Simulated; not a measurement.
# TaGe2: the cost of one run

Method: DFT PBE, scalar-relativistic, plane waves, PAW.

## 1. The system as given

The structure is tetragonal, space group I4/mmm (No. 139). Conventional cell: a = 3.361 Å, b = 3.361 Å, c = 8.245 Å, α = 90.00°, β = 90.00°, γ = 90.00°. Ta (site symmetry 4/mmm) has 10 Ge at 2.74 to 2.76 Å as nearest neighbours. Ge (site symmetry 4mm) is surrounded by 5 Ge at 2.72 to 2.76 Å and 5 Ta at 2.74 to 2.76 Å.

As a file:

```
CELL_PARAMETERS angstrom
-1.68053 1.68053 4.12256
1.68053 -1.68053 4.12256
1.68053 1.68053 -4.12256
ATOMIC_POSITIONS crystal
Ta 0.00000 0.00000 0.00000
Ge 0.66500 0.66500 0.00000
Ge 0.33500 0.33500 0.00000
```

(A quick probe on a coarse mesh, which set the mesh and smearing, is not shown.)

## 3. A loose first relaxation

File input.yaml:

```yaml
crystal:
  lattice:
    - [-1.680534235, 1.680534235, 4.1225605451]
    - [1.680534235, -1.680534235, 4.1225605451]
    - [1.680534235, 1.680534235, -4.1225605451]
  atoms:
    - { symbol: Ta, position: [0.0, 0.0, 0.0] }
    - { symbol: Ge, position: [0.665, 0.665, 0.0] }
    - { symbol: Ge, position: [0.335, 0.335, 0.0] }
basis:
  ecutwfc: 420
kpoints:
  mp_grid: { grid: [8, 8, 8] }
hamiltonian:
  xc: pbe
scf:
  occupations: { method: gaussian, width: 0.1 }
  lower_state_search: "off"
output:
  forces: true
  stress: true
  eigenvalues: true
relax:
  adjacent_minimum: "off"
  f_tol: 0.04
  max_steps: 70
  cell: { stress_tol: 0.4 }
```

Command:

```console
dft run input.yaml --threads 1 --pin off --max-ram 2560MiB --backend cpu --events-out ev --progress --plain --runs-dir out
```

**Question.** How long does this run take on 1 thread of Arm Neoverse V1, shared host, and how much memory does it need?

About 23 s, with a peak of 0.37 GiB.
